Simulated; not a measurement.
# CdH: what a guessed cell relaxes into, part 3 of 4

The task: take a trial cell of CdH to zero force and stress.

DFT PBE, scalar-relativistic, plane waves, PAW.

## Step 8: Coarse relaxation, continued (after the kick)

The last step of the unfinished run is taken as the new start.

Input file input.yaml:

```yaml
crystal:
  lattice:
    - [3.1692115531, -0.2975577144, 0.0135316905]
    - [1.3792546499, 0.4612779518, -6.0259740224]
    - [1.3109512701, 6.7706694864, 0.1261152776]
  atoms:
    - { symbol: Cd, position: [0.663642054, 0.2977893117, 0.8391010347] }
    - { symbol: Cd, position: [0.0883434799, 0.3768716057, 0.3198869772] }
    - { symbol: Cd, position: [0.8677365257, 0.7888798235, 0.7312283537] }
    - { symbol: Cd, position: [0.4269352927, 0.7744863667, 0.3513818375] }
    - { symbol: H, position: [0.7474134025, 0.9993132837, 0.9407372233] }
    - { symbol: H, position: [0.3667668803, 0.0786549432, 0.2775221181] }
    - { symbol: H, position: [0.0985331496, 0.394445059, 0.9715951755] }
    - { symbol: H, position: [0.7406292155, 0.2895596063, 0.5685472801] }
basis:
  ecutwfc: 420
kpoints:
  mp_grid: { grid: [6, 4, 4] }
hamiltonian:
  xc: pbe
scf:
  occupations: { method: gaussian, width: 0.1 }
  lower_state_search: "off"
output:
  forces: true
  stress: true
  eigenvalues: true
relax:
  adjacent_minimum: "off"
  f_tol: 0.04
  max_steps: 70
  cell: { stress_tol: 0.4 }
```

Command:

```bash
$ dft run input.yaml --threads 1 --pin off --max-ram 2048MiB --backend cpu --events-out ev --progress --plain --runs-dir out
```

Output:

```text
Warning: RAYON_NUM_THREADS=1 ignored (pool sized by the plan → 1); use --threads N
Engine: dft, aarch64-unknown-linux-gnu
Pseudopotentials: kind: paw
Pseudopotential: Cd, paw, valence charge 20, recommended cutoff 420 eV (normal), Cd.paw
Pseudopotential: H, paw, valence charge 1, recommended cutoff 420 eV (normal), H.paw
Functional definition: PBE
  parameter kappa = 0.804
  parameter beta = 0.06672455060314922
  exchange = pbe_x(kappa = kappa, mu = beta*pi^2/3)
  correlation = pbe_c(beta = beta)
Crystal: 8 atoms, lattice volume = 132.008 Å³
Basis set: ecut = 420 eV, 2593 PW (Γ), exchange–correlation on 48×90×96 points (8 copies of the dense FFT grid, shifted against one another)
Bands: 51, of which v1, the nominal top of the filled ones, is band 42 counted from 1 (41 counted from 0)
Symmetry: 1 space group operations
Space group: P1 (ITA 1), of the structure as read, at distance tolerance 5.1e-5 Å
k-points: 52 of 96 (time reversal used)
Non-local potential: Cd, projectors of the file, l = 0: 3, l = 1: 2, l = 2: 2, l = 3: 1
Non-local potential: H, projectors of the file, l = 0: 2, l = 1: 1
PAW form: soft (Blöchl's): semilocal exchange-correlation on the pseudo side does not see the compensation charge
PAW one-centre angular grid: Cd, 590 points (default); XC on 64 Gauss nodes
PAW one-centre angular grid: H, 110 points (default); XC on 64 Gauss nodes
Initial density: superposition of atomic densities (neutral atoms: chi_scale 0, normalization atom), corrected by the library's trained network
Initial wavefunctions: pseudopotential atomic-orbital guess
Functional: x = pbe(κ = 0.804, μ = 0.2195149727645171), c = pbe(β = 0.06672455060314922)
SCF iter   1: F=—  HF=-33078.842247 eV  |F-HF|=—  |Δ(HF+E_count)|=         —  Δρ=2.36e-3  dr2=1.55e-2  ethr=1.77e-3  ⟨swp⟩=7.2  Hψ=9733  notcnv=0  defer=22
preconditioner: auto → LDOS  [metal: Δε(μ)=0.017 eV  Ē_g=11.854 eV  σ=0.100 eV  W_gap=0.10  n_scr=34 (ndim 8)  ℏωp=23.3 eV  f_vac=0.085  D(μ)=1.17/eV (n_scr^D=4)  β→1.0]
SCF iter   2: F=—  HF=-33078.842547 eV  |F-HF|=—  |Δ(HF+E_count)|=   3.00e-4  Δρ=1.68e-3  dr2=5.37e-3  ethr=1.84e-5  ⟨swp⟩=2.0  Hψ=4423  notcnv=0  defer=35
SCF iter   3: F=—  HF=-33078.841187 eV  |F-HF|=—  |Δ(HF+E_count)|=   1.36e-3  Δρ=6.96e-4  dr2=7.81e-4  ethr=6.39e-6  ⟨swp⟩=2.0  Hψ=4467  notcnv=0  defer=35
SCF iter   4: F=—  HF=-33078.840991 eV  |F-HF|=—  |Δ(HF+E_count)|=   1.96e-4  Δρ=1.52e-4  dr2=4.48e-5  ethr=9.30e-7  ⟨swp⟩=2.0  Hψ=3840  notcnv=0  defer=35
SCF iter   5: F=—  HF=-33078.840993 eV  |F-HF|=—  |Δ(HF+E_count)|=   2.13e-6  Δρ=6.11e-5  dr2=5.07e-6  ethr=5.34e-8  ⟨swp⟩=2.0  Hψ=4313  notcnv=0  defer=35
SCF iter   6: F=—  HF=-33078.840992 eV  |F-HF|=—  |Δ(HF+E_count)|=   9.19e-7  Δρ=1.21e-5  dr2=2.29e-7  ethr=6.04e-9  ⟨swp⟩=2.0  Hψ=3993  notcnv=0  defer=35
SCF iter   7: F=-33078.840992 eV  HF=-33078.840992 eV  |F-HF|=1.15e-8  |Δ(HF+E_count)|=   6.46e-8  Δρ=5.16e-6  dr2=3.80e-8  ethr=1.19e-10  ⟨swp⟩=9.1  Hψ=10805  notcnv=0
SCF 1 converged in 7 iterations: F = -33078.840992 eV  dr2 = 3.80e-8
relax step   1: F+E_penalty+E_count = -33078.84099224 eV  Δ(F+E_penalty+E_count) = +0.000e0 eV  max|allowed force component| = 2.097e-1 eV/Å  Δτ_max = 0.0000 Å  P = -0.210 GPa  Ω = 132.008 Å³  (7 SCF iters, dr2 threshold 1.00e-7 eV, accepted)
Crystal: 8 atoms, lattice volume = 133.654 Å³
Basis set: ecut = 420 eV, 2627 PW (Γ), exchange–correlation on 48×90×96 points (8 copies of the dense FFT grid, shifted against one another)
Initial density: handed on by an earlier stage of this run
Initial wavefunctions: those handed on with the density
iter 1 solved again at ethr=8.76e-5 eV; its pass at ethr=3.10e-3 eV (dr2=7.36e-2 eV) is discarded
SCF iter   1: F=—  HF=-33078.915907 eV  |F-HF|=—  |Δ(HF+E_count)|=         —  Δρ=8.86e-3  dr2=7.40e-2  ethr=8.76e-5  ⟨swp⟩=1.4  Hψ=12031  notcnv=0
preconditioner: auto → LDOS  [insulator: Δε(μ)=0.173 eV  Ē_g=11.913 eV  σ=0.100 eV  W_gap=0.53  n_scr=34 (ndim 8)  ℏωp=23.2 eV  f_vac=0.104  D(μ)=1.42/eV (n_scr^D=6)  ε∞_Penn≈4.8  β→1.0]
SCF iter   2: F=—  HF=-33078.905299 eV  |F-HF|=—  |Δ(HF+E_count)|=   1.06e-2  Δρ=3.74e-3  dr2=1.81e-2  ethr=8.76e-5  ⟨swp⟩=2.0  Hψ=4966  notcnv=0
SCF iter   3: F=—  HF=-33078.900574 eV  |F-HF|=—  |Δ(HF+E_count)|=   4.73e-3  Δρ=1.55e-3  dr2=2.93e-3  ethr=2.15e-5  ⟨swp⟩=2.0  Hψ=4758  notcnv=0
SCF iter   4: F=—  HF=-33078.899710 eV  |F-HF|=—  |Δ(HF+E_count)|=   8.63e-4  Δρ=3.32e-4  dr2=1.62e-4  ethr=3.48e-6  ⟨swp⟩=2.0  Hψ=4506  notcnv=0
SCF iter   5: F=—  HF=-33078.899661 eV  |F-HF|=—  |Δ(HF+E_count)|=   4.96e-5  Δρ=1.04e-4  dr2=1.70e-5  ethr=1.93e-7  ⟨swp⟩=2.1  Hψ=4058  notcnv=0
SCF iter   6: F=—  HF=-33078.899662 eV  |F-HF|=—  |Δ(HF+E_count)|=   1.32e-6  Δρ=2.94e-5  dr2=1.76e-6  ethr=2.03e-8  ⟨swp⟩=2.0  Hψ=4280  notcnv=0
SCF iter   7: F=-33078.899662 eV  HF=-33078.899662 eV  |F-HF|=1.58e-7  |Δ(HF+E_count)|=   2.32e-8  Δρ=1.17e-5  dr2=2.32e-7  ethr=9.52e-10  ⟨swp⟩=6.3  Hψ=9714  notcnv=0
SCF 2 converged in 7 iterations: F = -33078.899662 eV  dr2 = 2.32e-7
relax step   2: F+E_penalty+E_count = -33078.89966171 eV  Δ(F+E_penalty+E_count) = -5.867e-2 eV  max|allowed force component| = 2.004e-1 eV/Å  Δτ_max = 0.1915 Å  P = +0.301 GPa  Ω = 133.654 Å³  energy of the carried Pulay correction = -1.053e-3 eV  (7 SCF iters, dr2 threshold 8.00e-7 eV, accepted)
Crystal: 8 atoms, lattice volume = 134.035 Å³
Basis set: ecut = 420 eV, 2621 PW (Γ), exchange–correlation on 48×90×96 points (8 copies of the dense FFT grid, shifted against one another)
iter 1 solved again at ethr=3.80e-5 eV; its pass at ethr=3.10e-3 eV (dr2=3.19e-2 eV) is discarded
SCF iter   1: F=—  HF=-33078.947958 eV  |F-HF|=—  |Δ(HF+E_count)|=         —  Δρ=5.53e-3  dr2=3.19e-2  ethr=3.80e-5  ⟨swp⟩=1.5  Hψ=11840  notcnv=0
preconditioner: auto → LDOS  [insulator: Δε(μ)=0.149 eV  Ē_g=11.918 eV  σ=0.100 eV  W_gap=0.62  n_scr=34 (ndim 8)  ℏωp=23.1 eV  f_vac=0.111  D(μ)=1.29/eV (n_scr^D=6)  ε∞_Penn≈4.8  β→1.0]
SCF iter   2: F=—  HF=-33078.945116 eV  |F-HF|=—  |Δ(HF+E_count)|=   2.84e-3  Δρ=2.74e-3  dr2=1.36e-2  ethr=3.79e-5  ⟨swp⟩=2.9  Hψ=4816  notcnv=0
SCF iter   3: F=—  HF=-33078.941122 eV  |F-HF|=—  |Δ(HF+E_count)|=   3.99e-3  Δρ=8.31e-4  dr2=1.19e-3  ethr=1.62e-5  ⟨swp⟩=2.1  Hψ=4179  notcnv=0
SCF iter   4: F=—  HF=-33078.940813 eV  |F-HF|=—  |Δ(HF+E_count)|=   3.09e-4  Δρ=1.99e-4  dr2=6.62e-5  ethr=1.42e-6  ⟨swp⟩=2.0  Hψ=4422  notcnv=0
SCF iter   5: F=—  HF=-33078.940800 eV  |F-HF|=—  |Δ(HF+E_count)|=   1.28e-5  Δρ=4.87e-5  dr2=3.98e-6  ethr=7.89e-8  ⟨swp⟩=2.0  Hψ=4027  notcnv=0
SCF iter   6: F=-33078.940802 eV  HF=-33078.940802 eV  |F-HF|=2.93e-7  |Δ(HF+E_count)|=   1.55e-6  Δρ=2.16e-5  dr2=5.92e-7  ethr=9.52e-10  ⟨swp⟩=6.2  Hψ=11645  notcnv=0
SCF 3 converged in 6 iterations: F = -33078.940802 eV  dr2 = 5.92e-7
relax step   3: F+E_penalty+E_count = -33078.94080171 eV  Δ(F+E_penalty+E_count) = -4.114e-2 eV  max|allowed force component| = 9.948e-2 eV/Å  Δτ_max = 0.1153 Å  P = +0.287 GPa  Ω = 134.035 Å³  energy of the carried Pulay correction = -1.295e-3 eV  (6 SCF iters, dr2 threshold 8.00e-7 eV, accepted)
Crystal: 8 atoms, lattice volume = 135.968 Å³
Basis set: ecut = 420 eV, 2665 PW (Γ), exchange–correlation on 48×90×96 points (8 copies of the dense FFT grid, shifted against one another)
iter 1 solved again at ethr=1.33e-4 eV; its pass at ethr=3.10e-3 eV (dr2=1.12e-1 eV) is discarded
SCF iter   1: F=—  HF=-33078.968085 eV  |F-HF|=—  |Δ(HF+E_count)|=         —  Δρ=1.07e-2  dr2=1.13e-1  ethr=1.33e-4  ⟨swp⟩=1.2  Hψ=14589  notcnv=0
preconditioner: auto → Resta (q_TF=auto, 2.518 Å⁻¹)  ε∞=4.7  [insulator: Δε(μ)=0.189 eV  Ē_g=11.918 eV  σ=0.100 eV  W_gap=0.72  n_scr=32 (ndim 8)  ℏωp=23.0 eV  f_vac=0.139  D(μ)=0.52/eV (n_scr^D=0)  ε∞_Penn≈4.7]
SCF iter   2: F=—  HF=-33078.948898 eV  |F-HF|=—  |Δ(HF+E_count)|=   1.92e-2  Δρ=5.60e-3  dr2=3.48e-2  ethr=1.33e-4  ⟨swp⟩=1.0  Hψ=2652  notcnv=0
SCF iter   3: F=—  HF=-33078.944380 eV  |F-HF|=—  |Δ(HF+E_count)|=   4.52e-3  Δρ=8.94e-4  dr2=1.21e-3  ethr=4.14e-5  ⟨swp⟩=2.1  Hψ=3894  notcnv=0
SCF iter   4: F=—  HF=-33078.944559 eV  |F-HF|=—  |Δ(HF+E_count)|=   1.79e-4  Δρ=4.04e-4  dr2=2.08e-4  ethr=1.44e-6  ⟨swp⟩=2.0  Hψ=4437  notcnv=0
SCF iter   5: F=—  HF=-33078.944569 eV  |F-HF|=—  |Δ(HF+E_count)|=   1.05e-5  Δρ=1.34e-4  dr2=3.11e-5  ethr=2.47e-7  ⟨swp⟩=2.0  Hψ=4377  notcnv=0
SCF iter   6: F=—  HF=-33078.944594 eV  |F-HF|=—  |Δ(HF+E_count)|=   2.51e-5  Δρ=4.85e-5  dr2=4.56e-6  ethr=3.70e-8  ⟨swp⟩=2.0  Hψ=3901  notcnv=0
SCF iter   7: F=-33078.944597 eV  HF=-33078.944596 eV  |F-HF|=3.65e-7  |Δ(HF+E_count)|=   2.26e-6  Δρ=1.30e-5  dr2=3.57e-7  ethr=9.52e-10  ⟨swp⟩=6.5  Hψ=11107  notcnv=0
SCF 4 converged in 7 iterations: F = -33078.944597 eV  dr2 = 3.57e-7
relax step   4: F+E_penalty+E_count = -33078.94459678 eV  Δ(F+E_penalty+E_count) = -3.795e-3 eV  max|allowed force component| = 3.428e-1 eV/Å  Δτ_max = 0.1799 Å  P = +0.043 GPa  Ω = 135.968 Å³  energy of the carried Pulay correction = -2.512e-3 eV  (7 SCF iters, dr2 threshold 8.00e-7 eV, accepted)
Step cancelled. What follows is not a result of the run: it is the report of the last solve that finished, which converged after 7 SCF iterations.
Free energy (F): -33078.944597 eV
Harris-Foulkes:  -33078.944596 eV  (|F-HF|=3.65e-7)
Internal energy: -33078.942045 eV  (E = F + TS)
E sigma→0 (E₀):  -33078.943321 eV
Entropy (-TS):   -0.002552 eV (-0.319 meV/atom)
Fermi energy:    8.004877 eV
--- Per-component energies (eV) ---
  E_band       = -2057.350120
  E_kinetic    = 2068.600940
  E_local      = -16255.240768  (includes V_loc(G=0)·N_el)
  E_nonlocal   = 134.819144
  E_hartree    = 7540.908245
  E_xc         = -741.588131
  E_vxc        = -931.246275  (∫ρ·V_xc dr)
  E_paw        = -16330.602484  (= ΣΔE_a)
  E_vpaw       = -2156.080879  (= ΣTr[D̂ρ^β])
  E_aug_tail   = -0.004706  (compensation charges beyond the density's cutoff)
  E_ewald      = -9495.834284
  E_smearing   = -0.002552  (= −TS)
  E_closure    = -0.000000  (closes the sum)
  Σ components = -33078.944597   (vs F -33078.944597, Δ=0.00e0)
--- Forces (eV/Å), atoms counted from 1 ---
  atom   1  Cd    -0.01212859     0.12419398    -0.04543896
  atom   2  Cd     0.04972200    -0.17573707     0.22342835
  atom   3  Cd    -0.01692782    -0.04350222     0.05355847
  atom   4  Cd     0.00171646    -0.20436149    -0.20784534
  atom   5  H      0.00351002     0.02306269    -0.01922136
  atom   6  H     -0.03656193     0.34281186    -0.00515917
  atom   7  H      0.03382673    -0.01375113     0.05051878
  atom   8  H     -0.02304060    -0.05262638    -0.04980709
  max |Σ_I F_I| component: 1.16e-4 eV/Å
--- Stress (GPa, compression-positive) ---
        0.581313       0.016051      -0.076491
        0.016051      -0.005263       0.080391
       -0.076490       0.080392      -0.747239
  P = ⅓ Tr σ = -0.0571 GPa (-0.571 kbar)
--- Band table (eV; the first three rows and the last of 52) ---
  k-point 0: bands = ["-94.7514", "-94.4912", "-94.4877", "-94.4832", "-55.8208", "-55.8068", "-55.7891", "-55.5763", "-55.5684", "-55.5573", "-55.5415", "-55.5336", "-55.5286", "-55.5167", "-55.5072", "-55.5001", "-1.5314", "-1.2276", "-1.0594", "-1.0058", "-0.9111", "-0.8702", "-0.7678", "-0.6083", "-0.5559", "-0.5207", "-0.4573", "-0.4357", "-0.3900", "-0.3341", "-0.1994", "-0.1499", "-0.1386", "-0.0674", "0.0645", "0.1256", "0.2254", "2.3836", "4.0634", "4.5142", "5.0167", "6.4486", "8.2871", "9.9488", "11.0389", "11.7464", "13.8701", "14.7003", "16.3037", "17.1191", "17.2290"]
  k-point 1: bands = ["-94.7514", "-94.4912", "-94.4877", "-94.4832", "-55.8208", "-55.8068", "-55.7891", "-55.5763", "-55.5684", "-55.5573", "-55.5415", "-55.5336", "-55.5286", "-55.5167", "-55.5072", "-55.5001", "-1.5313", "-1.2241", "-1.0594", "-1.0036", "-0.9113", "-0.8631", "-0.7597", "-0.6086", "-0.5557", "-0.5189", "-0.4574", "-0.4341", "-0.3915", "-0.3450", "-0.1960", "-0.1486", "-0.1381", "-0.0716", "0.0755", "0.1885", "0.2272", "1.9544", "4.3912", "4.7544", "5.0613", "6.4304", "8.1506", "9.9823", "10.5416", "11.6886", "14.0453", "14.8961", "16.1991", "16.8448", "17.8890"]
  k-point 2: bands = ["-94.7514", "-94.4912", "-94.4877", "-94.4832", "-55.8208", "-55.8068", "-55.7891", "-55.5763", "-55.5684", "-55.5573", "-55.5415", "-55.5336", "-55.5286", "-55.5167", "-55.5072", "-55.5001", "-1.5311", "-1.2206", "-1.0594", "-1.0021", "-0.9106", "-0.8552", "-0.7529", "-0.6091", "-0.5554", "-0.5171", "-0.4577", "-0.4328", "-0.3932", "-0.3550", "-0.1940", "-0.1477", "-0.1379", "-0.0753", "0.0787", "0.2224", "0.2934", "1.6053", "4.4521", "5.0037", "5.2899", "6.4753", "7.9590", "9.5344", "10.7229", "11.4752", "14.2029", "15.1715", "15.8509", "16.7665", "18.0006"]
  k-point 51: bands = ["-94.7505", "-94.4896", "-94.4872", "-94.4826", "-55.8398", "-55.8054", "-55.7881", "-55.5860", "-55.5781", "-55.5673", "-55.5464", "-55.5344", "-55.5297", "-55.5217", "-55.5102", "-55.5039", "-1.4288", "-1.1543", "-1.0515", "-0.9645", "-0.8901", "-0.8786", "-0.8687", "-0.8019", "-0.6815", "-0.5398", "-0.4412", "-0.4027", "-0.2787", "-0.1764", "-0.1168", "-0.0508", "-0.0081", "0.0507", "0.1083", "0.1501", "3.8964", "4.3423", "5.0143", "5.7893", "6.9254", "7.5668", "8.3983", "9.2255", "10.9472", "11.5372", "12.2238", "12.6941", "13.6923", "14.0033", "14.0554"]
End of that report.
Error: SIGTERM received: cancelled by the caller after 4 completed ionic steps
```

It took 2.3 min on 1 thread of Arm Neoverse V1, shared host.


(Continued in part 4 of 4.)
